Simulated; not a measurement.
# MgIF: what a guessed cell relaxes into, part 2 of 2

The task: take a trial cell of MgIF to zero force and stress.

DFT PBE+D3(BJ), scalar-relativistic, plane waves, PAW.

**4. Final relaxation**

The end of the coarse run is made exact in the group found at a tolerance of 0.06 Å and reduced to its primitive cell.

Contents of input.yaml:

```yaml
crystal:
  lattice:
    - [3.7019996764, 0.0, 0.0]
    - [-1.8509998382, 3.2060257646, 0.0]
    - [0.0, 0.0, 5.1983492306]
  atoms:
    - { symbol: Mg, position: [0.6666666667, 0.3333333333, 0.5978471929] }
    - { symbol: I, position: [0.0, 0.0, 0.9697535488] }
    - { symbol: F, position: [0.3333333333, 0.6666666667, 0.4888125983] }
basis:
  ecutwfc: 420
kpoints:
  mp_grid: { grid: [9, 9, 6] }
hamiltonian:
  xc: pbe
  dispersion: d3bj
scf:
  occupations: { method: gaussian, width: 0.02 }
output:
  forces: true
  stress: true
  eigenvalues: true
  write_density: true
  write_potential: true
  elf: true
  volumetric_format: npy
relax:
  adjacent_minimum: "off"
  f_tol: 0.01
  max_steps: 80
  cell: { stress_tol: 0.05 }
```

On the command line:

```console
$ dft run input.yaml --threads 1 --pin off --max-ram 2048MiB --backend cpu --events-out ev --progress --plain --runs-dir out
```

Standard output (excerpt; [...] marks lines left out):

```text
Warning: RAYON_NUM_THREADS=1 ignored (pool sized by the plan → 1); use --threads N
[...]
Pseudopotentials: kind: paw
Pseudopotential: Mg, paw, valence charge 10, recommended cutoff 420 eV (normal), Mg.paw
Pseudopotential: I, paw, valence charge 17, recommended cutoff 420 eV (normal), I.paw
Pseudopotential: F, paw, valence charge 7, recommended cutoff 420 eV (normal), F.paw
Functional definition: PBE
[...]
Crystal: 3 atoms, lattice volume = 61.698 Å³
Basis set: ecut = 420 eV, 1241 PW (Γ), exchange–correlation on 50×50×72 points (8 copies of the dense FFT grid, shifted against one another)
Bands: 21, of which v1, the nominal top of the filled ones, is band 17 counted from 1 (16 counted from 0)
Symmetry: 6 space group operations
Space group: P3m1 (ITA 156), of the structure as read, at distance tolerance 4.0e-5 Å
k-points: 62 of 486 (time reversal used)
[...]
  atom   3  F      0.00000000    -0.00000000     0.00172114
[...]
--- Stress (GPa, compression-positive) ---
       -0.003912       0.000000      -0.000000
        0.000000      -0.003912      -0.000000
       -0.000000      -0.000000      -0.013848
  P = ⅓ Tr σ = -0.0072 GPa (-0.072 kbar)
--- Band table (eV; the first three rows and the last of 62) ---
[... band rows left out ...]
[...]
--- Relaxed structure (3 steps of the walk, 3 accepted, 1 SCFs on fresh bases) ---
  F+E_penalty+E_count = -10248.75946404 eV   max|allowed force component| = 1.722e-3 eV/Å   (the final SCF, on the basis selected at the relaxed cell)
  cell:  # Å, volume = 61.7175 Å³
    - [3.705545786685654, 0.0, -3.007248608956357e-35]
    - [-1.852772893342827, 3.209096786156169, 1.5036243044781785e-35]
    - [-4.222779540517371e-35, 0.0, 5.190069546714169]
  atoms:
    - { symbol: Mg, position: [0.6666666666666666, 0.33333333333333326, 0.5976589436897907] }
    - { symbol: I, position: [-2.348307546356479e-35, 0.0, 0.9703992369146003] }
    - { symbol: F, position: [0.33333333333333326, 0.6666666666666665, 0.48835515939560925] }
```

Wall time 33 s (1 thread of Intel Xeon Platinum 8375C at 2.90GHz (Ice Lake), shared host); peak memory 0.47 GiB.

The steps of the relaxation:

| step | E - E(step 1) (eV/cell) | largest force component (eV/Å) | pressure (GPa) | volume (Å³) |
| --- | --- | --- | --- | --- |
| 1 | 0.0000 | 0.0164 | 0.10 | 61.70 |
| 2 | -0.0001 | 0.0142 | 0.01 | 61.67 |
| 3 | -0.0001 | 0.0018 | -0.01 | 61.72 |
| 4 | -0.0001 | 0.0017 | -0.01 | 61.72 |

Step 1 is the start. Step 4 repeats the geometry before it on a plane-wave basis chosen anew for that cell, so its energy need not be comparable with the rows above.

|  | before | after | change |
| --- | --- | --- | --- |
| a (Å) | 3.702 | 3.706 | +0.1 % |
| b (Å) | 3.702 | 3.706 | +0.1 % |
| c (Å) | 5.198 | 5.190 | -0.2 % |
| volume (Å³/atom) | 20.57 | 20.57 | 0.0 % |
| shortest distance (Å) | 2.211 | 2.213 | +0.1 % |
| space group (0.01 Å) | P3m1 | P3m1 | same |

Forces and stress were held to the start's 6 operations: a distortion of lower symmetry was not tested.

Density in a lattice plane of the grid's cell (edges 3.71 and 5.19 Å, at 0.000 of the third edge), which holds I.

Ten even steps from ' ' (0.02 e/Å³) to '@' (18.04 e/Å³):
```
@@%%++..                      ..++%%
**++::..                      ..::++
....                              ..
                                    
                                    
                                    
                                    
                                    
                                    
                                    
                                    
                                    
                                    
                                    
                                    
                                    
                                    
....                              ..
++==::                          ::==
@@%%++..                      ..++%%
```
Columns run along the first of these edges and rows up along the second, over one cell in 18 and 20 even steps from the bottom left corner. Atoms in the plane (fractional): I at (1.00, 0.97).

ELF in the same plane.

Values, 12 rows by 8 columns:
```
0.18 0.37 0.66 0.61 0.14 0.61 0.66 0.37
0.49 0.59 0.73 0.53 0.14 0.53 0.73 0.59
0.65 0.70 0.67 0.27 0.08 0.27 0.67 0.70
0.59 0.51 0.25 0.07 0.04 0.07 0.25 0.51
0.20 0.13 0.07 0.10 0.12 0.10 0.07 0.13
0.03 0.03 0.08 0.28 0.37 0.28 0.08 0.03
0.02 0.02 0.06 0.27 0.41 0.27 0.06 0.02
0.25 0.14 0.04 0.06 0.12 0.06 0.04 0.14
0.72 0.65 0.32 0.05 0.02 0.05 0.32 0.65
0.70 0.72 0.73 0.30 0.04 0.30 0.73 0.72
0.46 0.59 0.71 0.53 0.09 0.53 0.71 0.59
0.41 0.32 0.66 0.61 0.12 0.61 0.66 0.32
```
Columns run along the first of these edges and rows up along the second, over one cell in 8 and 12 even steps from the bottom left corner. Atoms in the plane (fractional): I at (1.00, 0.97).

Both are smooth fields of the valence electrons: close to the nuclei they are not physical.

Outside the cores ELF peaks at 0.83 in the shell around F, 0.6 Å from F; 0.81 on the I–Mg line, 1.3 Å from I; 0.78 beside I, off the lines to its neighbours, 1.4 Å from I.

**5. Changed: ecutwfc 800 eV, pseudopotentials.kind nc, pseudopotentials.accuracy standard, chi_scale 0.3**

Contents of input.yaml:

```yaml
crystal:
  lattice:
    - [3.7055457867, 0.0, 0.0]
    - [-1.8527728933, 3.2090967862, 0.0]
    - [0.0, 0.0, 5.1900695467]
  atoms:
    - { symbol: Mg, position: [0.6666666667, 0.3333333333, 0.5976589437] }
    - { symbol: I, position: [0.0, 0.0, 0.9703992369] }
    - { symbol: F, position: [0.3333333333, 0.6666666667, 0.4883551594] }
basis:
  ecutwfc: "800 eV"
kpoints:
  mp_grid: { grid: [9, 9, 6] }
hamiltonian:
  xc: pbe
  dispersion: d3bj
  pseudopotentials: { kind: nc, accuracy: standard }
scf:
  occupations: { method: gaussian, width: 0.02 }
  initial_density: { chi_scale: 0.3 }
output:
  forces: true
  eigenvalues: true
  stress: true
```

On the command line:

```console
$ dft run input.yaml --threads 1 --pin off --max-ram 2048MiB --backend cpu --events-out ev --progress --plain --runs-dir out
```

Standard output (excerpt; [...] marks lines left out):

```text
Warning: basis.ecutwfc = 800 eV is below the records' recommended 1142.878222 eV, and the density's cutoff is lower with it unless basis.ecutrho_ratio is high enough to keep the records' density cutoff: compare with a run at a higher cutoff
Warning: RAYON_NUM_THREADS=1 ignored (pool sized by the plan → 1); use --threads N
[...]
Pseudopotentials: kind: nc
Pseudopotential: Mg, nc, valence charge 10, recommended cutoff 1142.878222 eV (normal), Mg.nc.paw (PseudoDojo's, or run here from an input of PseudoDojo's; its table is named by hamiltonian.pseudopotentials.accuracy)
Pseudopotential: I, nc, valence charge 7, recommended cutoff 952.398519 eV (normal), I.nc.paw (PseudoDojo's, or run here from an input of PseudoDojo's; its table is named by hamiltonian.pseudopotentials.accuracy)
Pseudopotential: F, nc, valence charge 7, recommended cutoff 1142.878222 eV (normal), F.nc.paw (PseudoDojo's, or run here from an input of PseudoDojo's; its table is named by hamiltonian.pseudopotentials.accuracy)
Functional definition: PBE
[...]
k-points: 62 of 486 (time reversal used)
[...]
SCF iter   1: F=—  HF=-2714.361153 eV  |F-HF|=—  |Δ(HF+E_count)|=         —  Δρ=6.85e-1  dr2=3.60e2  ethr=3.10e-3  ⟨swp⟩=8.9  Hψ=7736  notcnv=0
[...]
SCF iter  10: F=-2642.412585 eV  HF=-2642.412585 eV  |F-HF|=1.82e-8  |Δ(HF+E_count)|=   3.60e-6  Δρ=1.09e-5  dr2=7.12e-8  ethr=4.17e-10  ⟨swp⟩=9.8  Hψ=8275  notcnv=0
[...]
SCF converged after 10 iterations
Free energy (F): -2642.412585 eV
[...]
E sigma→0 (E₀):  -2642.412585 eV
Fermi energy:    6.607310 eV
[...]
--- Forces (eV/Å), atoms counted from 1 ---
  atom   1  Mg     0.00000000    -0.00000000    -0.01518642
  atom   2  I      0.00000000    -0.00000000     0.01830717
  atom   3  F     -0.00000000     0.00000000    -0.00363968
[...]
--- Stress (GPa, compression-positive) ---
        0.093887      -0.000000      -0.000000
       -0.000000       0.093887       0.000000
       -0.000000       0.000000       0.042265
  P = ⅓ Tr σ = 0.0767 GPa (0.767 kbar)
--- Band table (eV; the first three rows and the last of 62) ---
  k-point 0: bands = ["-70.9008", "-37.4576", "-37.4199", "-37.4199", "-17.7481", "-6.9834", "0.2338", "0.5614", "0.5614", "3.7052", "6.1622", "6.1622", "7.0300", "11.7274", "14.1592", "14.1592"]
[...]
```

Wall time 20 s (1 thread of Intel Xeon Platinum 8375C at 2.90GHz (Ice Lake), shared host); peak memory 0.43 GiB.

| run | ending | energy change | pressure (GPa) | gap (eV) | force (eV/Å) | cycles | time |
| --- | --- | --- | --- | --- | --- | --- | --- |
| step 4 | converged | - | 0.0 | 0.87 | 0.00 | - | 33 s |
| variant | converged | not comparable | 0.1 | 0.85 | 0.02 | 10 | 20 s |

Total energies don't compare across a change of potentials; the gap on the mesh goes from 0.87 to 0.85 eV. The cutoff changed too. The cutoff is under what these potentials recommend, as the log warns, so basis error is mixed in.

**6. What came out**

This closing draws on all 2 parts. Changes of volume or cell count from the first structure of part 1.

```
                                                              quantity                                                                       value
                                symmetry at the end (tolerance 0.02 Å)                                                  space group P3m1 (No. 156)
                                                     conventional cell  a = 3.706 Å, b = 3.706 Å, c = 5.190 Å, α = 90.00°, β = 90.00°, γ = 120.00°
                                                                volume                                                               20.57 Å³/atom
energy over the elements (uncorrected; H, N, O, F and Cl as molecules)                                                               -1.96 eV/atom
                                                       gap on the mesh                                                                     0.87 eV
```

The space group P3m1 (No. 156) is kept, and the volume per atom grows by 1.7 % from the first guess. A negative formation energy is needed for stability but isn't enough; other structures and compounds were not set against it here. No finished test with a distortion of lower symmetry is shown, so the end may be a saddle point. These runs have no spin-orbit coupling; with I it would split and shift bands.
